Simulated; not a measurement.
# BF2H5OSi: a reaction over two bond lengths

A grid of calculations on the system BF₂H + H₄OSi, to see where the energy is lowest and how it rises around there.

The runs use an electronic-structure code; RKS SPW92 (LDA)/def2-SVP.

### 1 Reference run: BF2H5OSi, relaxed

input.yaml

```yaml
crystal:
  periodic: [false, false, false]
  atoms:
    - { symbol: B, position_ang: [0.098331, -1.468159, 0.209486] }
    - { symbol: H, position_ang: [1.299082, -1.51842, -0.712829] }
    - { symbol: F, position_ang: [-0.728407, -2.471401, -0.059731] }
    - { symbol: F, position_ang: [0.483619, -1.193153, 1.458417] }
    - { symbol: H, position_ang: [0.774679, -0.709591, -0.920114] }
    - { symbol: O, position_ang: [-0.287713, -0.0276, -0.697632] }
    - { symbol: Si, position_ang: [-0.384081, 1.511906, 0.034361] }
    - { symbol: H, position_ang: [0.892666, 1.844714, 0.757497] }
    - { symbol: H, position_ang: [-1.534664, 1.5284, 0.997656] }
    - { symbol: H, position_ang: [-0.613512, 2.503406, -1.067311] }
basis:
  gaussian: { orbitals: def2-SVP }
hamiltonian:
  xc: lda
output:
  forces: true
relax:
  f_tol: 0.02
  max_steps: 120
  constraints:
    - { distance: [0, 5] }
    - { distance: [1, 4] }
    - { distance: [0, 1] }
    - { distance: [4, 5] }
  escape_saddle: false
```

Command:

```
$ dft run input.yaml --threads 1 --pin off --max-ram 2560MiB --backend cpu --events-out ev --progress --plain --runs-dir out
```

What it wrote:

```text
Warning: RAYON_NUM_THREADS=1 ignored (pool sized by the plan → 1); use --threads N
The last accepted step is kept in <dir> (removed where the run ends without a failure and the disk answers)
Engine: dft, aarch64-unknown-linux-gnu
Functional definition: SPW92
  exchange = slater_x
  correlation = pw_c
1079 factors; their error is unknown
mean field evaluation 1: about -16015.6461 eV, gradient 5.5e1 eV
mean field evaluation 2: about -15989.0746 eV, gradient 1.3e2 eV
mean field evaluation 4: about -16020.7503 eV, gradient 9.0e0 eV
mean field evaluation 8: about -16020.8090 eV, gradient 1.6e-1 eV
mean field evaluation 16: about -16020.8090 eV, gradient 1.2e-5 eV
mean field -16020.80904706 eV, -588.7538731852 hartree, gradient 1.2e-5 eV, S^2 0.000000; 0 other end points of the search recorded, 0 dependent functions left out
the calculation of the forces begins
reference -16020.80908139 eV, -588.7538744466 hartree; 25, 25 occupied and 74, 74 virtual orbitals, 1079 factors
relax step   1: F+E_penalty+E_count = -16020.80904706 eV  Δ(F+E_penalty+E_count) = +0.000e0 eV  max|allowed force component| = 6.799e-1 eV/Å  Δτ_max = 0.0000 Å  (28 SCF iters, accepted)
  distance B 0 - O 5 held at 1.745595 Å   reaction = +1.9090e0 eV/Å
  distance H 1 - H 4 held at 0.985987 Å   reaction = -6.6251e-1 eV/Å
  distance B 0 - H 1 held at 1.514924 Å   reaction = +8.0938e-1 eV/Å
  distance H 4 - O 5 held at 1.281907 Å   reaction = -1.6409e-1 eV/Å
these checks for a lower state are left out or cut short: starts, cluster_reference, orbital_swaps, neighbouring_geometries, increment
1079 factors; their error is unknown
mean field -16020.82337754 eV, -588.7543998204 hartree, gradient 1.6e-5 eV, S^2 0.000000; 0 other end points of the search recorded, 0 dependent functions left out
the calculation of the forces begins
reference -16020.82341184 eV, -588.7544010810 hartree; 25, 25 occupied and 74, 74 virtual orbitals, 1079 factors
relax step   2: F+E_penalty+E_count = -16020.82337754 eV  Δ(F+E_penalty+E_count) = -1.433e-2 eV  max|allowed force component| = 3.002e-1 eV/Å  Δτ_max = 0.0383 Å  (30 SCF iters, accepted)
  distance B 0 - O 5 held at 1.745595 Å   reaction = +2.0887e0 eV/Å
  distance H 1 - H 4 held at 0.985987 Å   reaction = -6.9437e-1 eV/Å
  distance B 0 - H 1 held at 1.514924 Å   reaction = +8.6687e-1 eV/Å
  distance H 4 - O 5 held at 1.281907 Å   reaction = -1.4049e-1 eV/Å
these checks for a lower state are left out or cut short: starts, cluster_reference, orbital_swaps, neighbouring_geometries, increment
1079 factors; their error is unknown
mean field -16020.82801075 eV, -588.7545700878 hartree, gradient 1.5e-5 eV, S^2 0.000000; 0 other end points of the search recorded, 0 dependent functions left out
the calculation of the forces begins
reference -16020.82804497 eV, -588.7545713453 hartree; 25, 25 occupied and 74, 74 virtual orbitals, 1079 factors
relax step   3: F+E_penalty+E_count = -16020.82801075 eV  Δ(F+E_penalty+E_count) = -4.633e-3 eV  max|allowed force component| = 8.445e-2 eV/Å  Δτ_max = 0.0207 Å  (31 SCF iters, accepted)
  distance B 0 - O 5 held at 1.745595 Å   reaction = +2.2320e0 eV/Å
  distance H 1 - H 4 held at 0.985987 Å   reaction = -6.4792e-1 eV/Å
  distance B 0 - H 1 held at 1.514924 Å   reaction = +9.9893e-1 eV/Å
  distance H 4 - O 5 held at 1.281907 Å   reaction = -1.7866e-1 eV/Å
these checks for a lower state are left out or cut short: starts, cluster_reference, orbital_swaps, neighbouring_geometries, increment
1079 factors; their error is unknown
mean field evaluation 32: about -16020.8820 eV, gradient 1.8e0 eV
mean field -16020.82875984 eV, -588.7545976165 hartree, gradient 1.6e-5 eV, S^2 0.000000; 0 other end points of the search recorded, 0 dependent functions left out
the calculation of the forces begins
reference -16020.82879389 eV, -588.7545988678 hartree; 25, 25 occupied and 74, 74 virtual orbitals, 1079 factors
relax step   4: F+E_penalty+E_count = -16020.82875984 eV  Δ(F+E_penalty+E_count) = -7.491e-4 eV  max|allowed force component| = 4.500e-2 eV/Å  Δτ_max = 0.0422 Å  (30 SCF iters, accepted)
  distance B 0 - O 5 held at 1.745595 Å   reaction = +2.2094e0 eV/Å
  distance H 1 - H 4 held at 0.985987 Å   reaction = -6.5839e-1 eV/Å
  distance B 0 - H 1 held at 1.514924 Å   reaction = +9.7371e-1 eV/Å
  distance H 4 - O 5 held at 1.281907 Å   reaction = -1.6147e-1 eV/Å
these checks for a lower state are left out or cut short: starts, cluster_reference, orbital_swaps, neighbouring_geometries, increment
1079 factors; their error is unknown
mean field -16020.82897659 eV, -588.7546055817 hartree, gradient 1.5e-5 eV, S^2 0.000000; 0 other end points of the search recorded, 0 dependent functions left out
the calculation of the forces begins
reference -16020.82901068 eV, -588.7546068345 hartree; 25, 25 occupied and 74, 74 virtual orbitals, 1079 factors
relax step   5: F+E_penalty+E_count = -16020.82897659 eV  Δ(F+E_penalty+E_count) = -2.167e-4 eV  max|allowed force component| = 8.179e-3 eV/Å  Δτ_max = 0.0092 Å  (32 SCF iters, accepted)
  distance B 0 - O 5 held at 1.745595 Å   reaction = +2.2064e0 eV/Å
  distance H 1 - H 4 held at 0.985987 Å   reaction = -6.6559e-1 eV/Å
  distance B 0 - H 1 held at 1.514924 Å   reaction = +9.7540e-1 eV/Å
  distance H 4 - O 5 held at 1.281907 Å   reaction = -1.6489e-1 eV/Å
1079 factors; their error is unknown
mean field evaluation 64: about -16020.8290 eV, gradient 1.1e-5 eV
mean field -16020.82897659 eV, -588.7546055817 hartree, gradient 1.6e-5 eV, S^2 0.000000; 1 other end points of the search recorded, 0 dependent functions left out
the calculation of the forces begins
reference -16020.82901068 eV, -588.7546068345 hartree; 25, 25 occupied and 74, 74 virtual orbitals, 1079 factors
Total energy: -16020.82901068 eV, -588.7546068345 hartree
Atom 0 at     0.093405    -1.440633     0.209734 Å, force     0.294451     1.747898    -1.771405 eV/Å
Atom 1 at     1.302438    -1.510315    -0.700419 Å, force    -0.421306    -0.492189     0.741384 eV/Å
Atom 2 at    -0.717399    -2.443101    -0.031359 Å, force    -0.002264     0.000933    -0.003084 eV/Å
Atom 3 at     0.454616    -1.113723     1.436804 Å, force    -0.000713    -0.003233    -0.002017 eV/Å
Atom 4 at     0.770428    -0.712768    -0.930753 Å, force    -0.218738     0.454975    -0.180561 eV/Å
Atom 5 at    -0.292935    -0.024249    -0.734566 Å, force     0.348368    -1.706912     1.218500 eV/Å
Atom 6 at    -0.378827     1.479346     0.030716 Å, force    -0.002485    -0.005300     0.004778 eV/Å
Atom 7 at     0.903529     1.784447     0.760435 Å, force    -0.000480    -0.001909    -0.002244 eV/Å
Atom 8 at    -1.526985     1.476194     1.000273 Å, force     0.003449     0.001808    -0.002260 eV/Å
Atom 9 at    -0.608271     2.504905    -1.041064 Å, force    -0.000282     0.003928    -0.003092 eV/Å
Dipole moment:     0.197768     0.195390    -0.065506 e Å
```

It took 14 s on 1 thread of Arm Neoverse V1, shared host; peak memory 0.14 GiB.

Relaxation path:

| step | energy from step 1 (eV) | largest force component (eV/Å) |
| --- | --- | --- |
| 1 | 0.0000 | 0.6799 |
| 2 | -0.0143 | 0.3002 |
| 3 | -0.0190 | 0.0845 |
| 4 | -0.0197 | 0.0450 |
| 5 | -0.0199 | 0.0082 |

Close pairs (by a distance rule), those that changed most:

| bond | before (Å) | after (Å) | change (Å) |
| --- | --- | --- | --- |
| O6–Si7 | 1.707 | 1.689 | -0.018 |
| B1–F3 | 1.328 | 1.312 | -0.016 |
| B1–F4 | 1.336 | 1.320 | -0.015 |
| Si7–H9 | 1.501 | 1.503 | +0.002 |
| Si7–H8 | 1.505 | 1.507 | +0.002 |
| Si7–H10 | 1.500 | 1.501 | +0.001 |

### 2 Plan of the scan

- distance B1–O6 (bond that forms): 12 values from 1.350 to 3.150 Å
- distance H5–O6 (bond that breaks): 12 values from 0.873 to 2.673 Å

Relaxed at each point: all other coordinates. Energies count from a guessed transition structure relaxed with its forming and breaking bonds held. Points are written as (first, second).

Of the runs on the grid, 2 are shown in the steps below; the others differ only in the two coordinates.

### 3 Grid point (1.350 Å, 2.274 Å)

input.yaml

```yaml
crystal:
  periodic: [false, false, false]
  atoms:
    - { symbol: B, position_ang: [-0.317826, -1.373745, 0.88538] }
    - { symbol: H, position_ang: [1.13154, -0.606966, -2.617428] }
    - { symbol: F, position_ang: [-0.14487, -2.62221, 0.515542] }
    - { symbol: F, position_ang: [-0.777264, -1.076809, 2.090245] }
    - { symbol: H, position_ang: [0.860815, -0.641668, -2.00225] }
    - { symbol: O, position_ang: [-0.045246, -0.339646, 0.061463] }
    - { symbol: Si, position_ang: [-0.153843, 1.337085, 0.232084] }
    - { symbol: H, position_ang: [0.700895, 1.725616, 1.404722] }
    - { symbol: H, position_ang: [-1.599507, 1.662967, 0.477732] }
    - { symbol: H, position_ang: [0.345306, 1.935484, -1.047689] }
basis:
  gaussian: { orbitals: def2-SVP }
hamiltonian:
  xc: lda
output:
  forces: true
relax:
  f_tol: 0.02
  max_steps: 50
  escape_saddle: false
  constraints: [{ distance: [0, 5] }, { distance: [4, 5] }]
scf:
  lower_state_search: "off"
```

Command:

```
$ dft run input.yaml --threads 1 --pin off --max-ram 2560MiB --backend cpu --events-out ev --progress --plain --runs-dir out
```

What it wrote:

```text
Warning: RAYON_NUM_THREADS=1 ignored (pool sized by the plan → 1); use --threads N
[... 5 set-up lines as earlier in the session ...]
these checks for a lower state are left out or cut short: stability, starts, cluster_reference, orbital_swaps, neighbouring_geometries, increment
1079 factors; their error is unknown
mean field evaluation 1: about -16016.5058 eV, gradient 5.8e1 eV
mean field evaluation 2: about -15997.2941 eV, gradient 1.2e2 eV
mean field evaluation 4: about -16022.1417 eV, gradient 8.0e0 eV
mean field evaluation 8: about -16022.2398 eV, gradient 8.9e-2 eV
mean field evaluation 16: about -16022.1797 eV, gradient 2.4e-5 eV
mean field -16022.17965915 eV, -588.8042422505 hartree, gradient 7.9e-6 eV, S^2 0.000000; 0 other end points of the search recorded, 0 dependent functions left out
the calculation of the forces begins
reference -16022.17969389 eV, -588.8042435268 hartree; 25, 25 occupied and 74, 74 virtual orbitals, 1079 factors
relax step   1: F+E_penalty+E_count = -16022.17965915 eV  Δ(F+E_penalty+E_count) = +0.000e0 eV  max|allowed force component| = 4.605e0 eV/Å  Δτ_max = 0.0000 Å  (15 SCF iters, accepted)
  distance B 0 - O 5 held at 1.350000 Å   reaction = +1.2606e0 eV/Å
  distance H 4 - O 5 held at 2.274000 Å   reaction = +2.9697e0 eV/Å
these checks for a lower state are left out or cut short: stability, starts, cluster_reference, orbital_swaps, neighbouring_geometries, increment
1079 factors; their error is unknown
mean field -16022.45088459 eV, -588.8142096013 hartree, gradient 9.0e-7 eV, S^2 0.000000; 0 other end points of the search recorded, 0 dependent functions left out
the calculation of the forces begins
reference -16022.45091960 eV, -588.8142108880 hartree; 25, 25 occupied and 74, 74 virtual orbitals, 1079 factors
relax step   2: F+E_penalty+E_count = -16022.45088459 eV  Δ(F+E_penalty+E_count) = -2.712e-1 eV  max|allowed force component| = 5.006e-1 eV/Å  Δτ_max = 0.0989 Å  (19 SCF iters, accepted)
  distance B 0 - O 5 held at 1.350000 Å   reaction = +5.2076e-1 eV/Å
  distance H 4 - O 5 held at 2.274000 Å   reaction = +4.6809e-1 eV/Å
these checks for a lower state are left out or cut short: stability, starts, cluster_reference, orbital_swaps, neighbouring_geometries, increment
1079 factors; their error is unknown
mean field evaluation 32: about -16022.4561 eV, gradient 9.0e-7 eV
mean field -16022.45607899 eV, -588.8144004920 hartree, gradient 9.0e-7 eV, S^2 0.000000; 0 other end points of the search recorded, 0 dependent functions left out
the calculation of the forces begins
reference -16022.45611405 eV, -588.8144017806 hartree; 25, 25 occupied and 74, 74 virtual orbitals, 1079 factors
relax step   3: F+E_penalty+E_count = -16022.45607899 eV  Δ(F+E_penalty+E_count) = -5.194e-3 eV  max|allowed force component| = 4.681e-1 eV/Å  Δτ_max = 0.0312 Å  (20 SCF iters, accepted)
  distance B 0 - O 5 held at 1.350000 Å   reaction = +3.8352e-1 eV/Å
  distance H 4 - O 5 held at 2.274000 Å   reaction = +4.6829e-2 eV/Å
these checks for a lower state are left out or cut short: stability, starts, cluster_reference, orbital_swaps, neighbouring_geometries, increment
1079 factors; their error is unknown
mean field -16022.46333198 eV, -588.8146670344 hartree, gradient 7.3e-7 eV, S^2 0.000000; 0 other end points of the search recorded, 0 dependent functions left out
the calculation of the forces begins
reference -16022.46336689 eV, -588.8146683175 hartree; 25, 25 occupied and 74, 74 virtual orbitals, 1079 factors
relax step   4: F+E_penalty+E_count = -16022.46333198 eV  Δ(F+E_penalty+E_count) = -7.253e-3 eV  max|allowed force component| = 3.760e-1 eV/Å  Δτ_max = 0.0514 Å  (21 SCF iters, accepted)
  distance B 0 - O 5 held at 1.350000 Å   reaction = +3.8049e-1 eV/Å
  distance H 4 - O 5 held at 2.274000 Å   reaction = +6.5160e-3 eV/Å
these checks for a lower state are left out or cut short: stability, starts, cluster_reference, orbital_swaps, neighbouring_geometries, increment
1079 factors; their error is unknown
mean field -16022.46593217 eV, -588.8147625897 hartree, gradient 5.5e-7 eV, S^2 0.000000; 0 other end points of the search recorded, 0 dependent functions left out
the calculation of the forces begins
reference -16022.46596715 eV, -588.8147638753 hartree; 25, 25 occupied and 74, 74 virtual orbitals, 1079 factors
relax step   5: F+E_penalty+E_count = -16022.46593217 eV  Δ(F+E_penalty+E_count) = -2.600e-3 eV  max|allowed force component| = 2.300e-2 eV/Å  Δτ_max = 0.0193 Å  (21 SCF iters, accepted)
  distance B 0 - O 5 held at 1.350000 Å   reaction = +3.4584e-1 eV/Å
  distance H 4 - O 5 held at 2.274000 Å   reaction = +1.4949e-2 eV/Å
these checks for a lower state are left out or cut short: stability, starts, cluster_reference, orbital_swaps, neighbouring_geometries, increment
1079 factors; their error is unknown
mean field -16022.46646113 eV, -588.8147820289 hartree, gradient 6.6e-7 eV, S^2 0.000000; 0 other end points of the search recorded, 0 dependent functions left out
the calculation of the forces begins
reference -16022.46649621 eV, -588.8147833178 hartree; 25, 25 occupied and 74, 74 virtual orbitals, 1079 factors
relax step   6: F+E_penalty+E_count = -16022.46646113 eV  Δ(F+E_penalty+E_count) = -5.290e-4 eV  max|allowed force component| = 1.564e-2 eV/Å  Δτ_max = 0.0239 Å  (20 SCF iters, accepted)
  distance B 0 - O 5 held at 1.350000 Å   reaction = +3.5121e-1 eV/Å
  distance H 4 - O 5 held at 2.274000 Å   reaction = +1.1698e-2 eV/Å
these checks for a lower state are left out or cut short: stability, starts, cluster_reference, orbital_swaps, neighbouring_geometries, increment
1079 factors; their error is unknown
mean field -16022.46711360 eV, -588.8148060064 hartree, gradient 7.9e-7 eV, S^2 0.000000; 0 other end points of the search recorded, 0 dependent functions left out
the calculation of the forces begins
reference -16022.46714862 eV, -588.8148072935 hartree; 25, 25 occupied and 74, 74 virtual orbitals, 1079 factors
relax step   7: F+E_penalty+E_count = -16022.46711360 eV  Δ(F+E_penalty+E_count) = -6.525e-4 eV  max|allowed force component| = 5.853e-2 eV/Å  Δτ_max = 0.0882 Å  (20 SCF iters, accepted)
  distance B 0 - O 5 held at 1.350000 Å   reaction = +2.9918e-1 eV/Å
  distance H 4 - O 5 held at 2.274000 Å   reaction = -4.9301e-2 eV/Å
these checks for a lower state are left out or cut short: stability, starts, cluster_reference, orbital_swaps, neighbouring_geometries, increment
1079 factors; their error is unknown
mean field evaluation 64: about -16022.4673 eV, gradient 1.2e-5 eV
mean field -16022.46726462 eV, -588.8148115564 hartree, gradient 6.4e-7 eV, S^2 0.000000; 0 other end points of the search recorded, 0 dependent functions left out
the calculation of the forces begins
reference -16022.46729968 eV, -588.8148128449 hartree; 25, 25 occupied and 74, 74 virtual orbitals, 1079 factors
relax step   8: F+E_penalty+E_count = -16022.46726462 eV  Δ(F+E_penalty+E_count) = -1.510e-4 eV  max|allowed force component| = 1.636e-2 eV/Å  Δτ_max = 0.0103 Å  (22 SCF iters, accepted)
  distance B 0 - O 5 held at 1.350000 Å   reaction = +3.2850e-1 eV/Å
  distance H 4 - O 5 held at 2.274000 Å   reaction = -5.9082e-3 eV/Å
Total energy: -16022.46729968 eV, -588.8148128449 hartree
Atom 0 at    -0.337611    -1.356751     0.928185 Å, force     0.070256     0.239763    -0.212341 eV/Å
Atom 1 at     1.179303    -0.515487    -2.749360 Å, force    -0.002414    -0.000805     0.005475 eV/Å
Atom 2 at    -0.177842    -2.621436     0.611044 Å, force    -0.001698     0.004313     0.008019 eV/Å
Atom 3 at    -0.809080    -1.063635     2.129667 Å, force     0.007419    -0.006208    -0.016357 eV/Å
Atom 4 at     0.870438    -0.606042    -2.033220 Å, force     0.002160     0.001539    -0.005177 eV/Å
Atom 5 at    -0.026983    -0.384633     0.044445 Å, force    -0.077337    -0.236363     0.221254 eV/Å
Atom 6 at    -0.152807     1.286704     0.238308 Å, force     0.000990    -0.006370     0.001446 eV/Å
Atom 7 at     0.699171     1.723738     1.396399 Å, force    -0.002393     0.001080    -0.000713 eV/Å
Atom 8 at    -1.589097     1.657486     0.478281 Å, force     0.002461    -0.000175     0.001001 eV/Å
Atom 9 at     0.344508     1.880164    -1.043948 Å, force     0.000557     0.003227    -0.002606 eV/Å
Dipole moment:    -0.020038     0.354576     0.018645 e Å
Checks for a lower state left out: stability, starts, cluster_reference, orbital_swaps, neighbouring_geometries, increment
```

Run time: 15 s. Hardware: 1 thread of Arm Neoverse V1, shared host; peak memory 0.14 GiB.

Relaxation path:

| step | energy from step 1 (eV) | largest force component (eV/Å) |
| --- | --- | --- |
| 1 | 0.0000 | 4.6053 |
| 2 | -0.2712 | 0.5006 |
| 3 | -0.2764 | 0.4681 |
| 4 | -0.2837 | 0.3760 |
| 5 | -0.2863 | 0.0230 |
| 6 | -0.2868 | 0.0156 |
| 7 | -0.2875 | 0.0585 |
| 8 | -0.2876 | 0.0164 |

Distances of close pairs at the start and the end, largest changes first:

| bond | before (Å) | after (Å) | change (Å) |
| --- | --- | --- | --- |
| H2–H5 | 0.673 | 0.785 | +0.112 |
| O6–Si7 | 1.689 | 1.687 | -0.002 |
| Si7–H9 | 1.502 | 1.503 | +0.001 |
| Si7–H8 | 1.502 | 1.503 | +0.000 |
| Si7–H10 | 1.498 | 1.498 | -0.000 |
| B1–F4 | 1.323 | 1.324 | +0.000 |
| B1–F3 | 1.314 | 1.314 | +0.000 |
| B1–O6 | 1.350 | 1.350 | -0.000 |

On the map this point reads −38 kcal/mol.

(Part 1 of 2 ends here.)
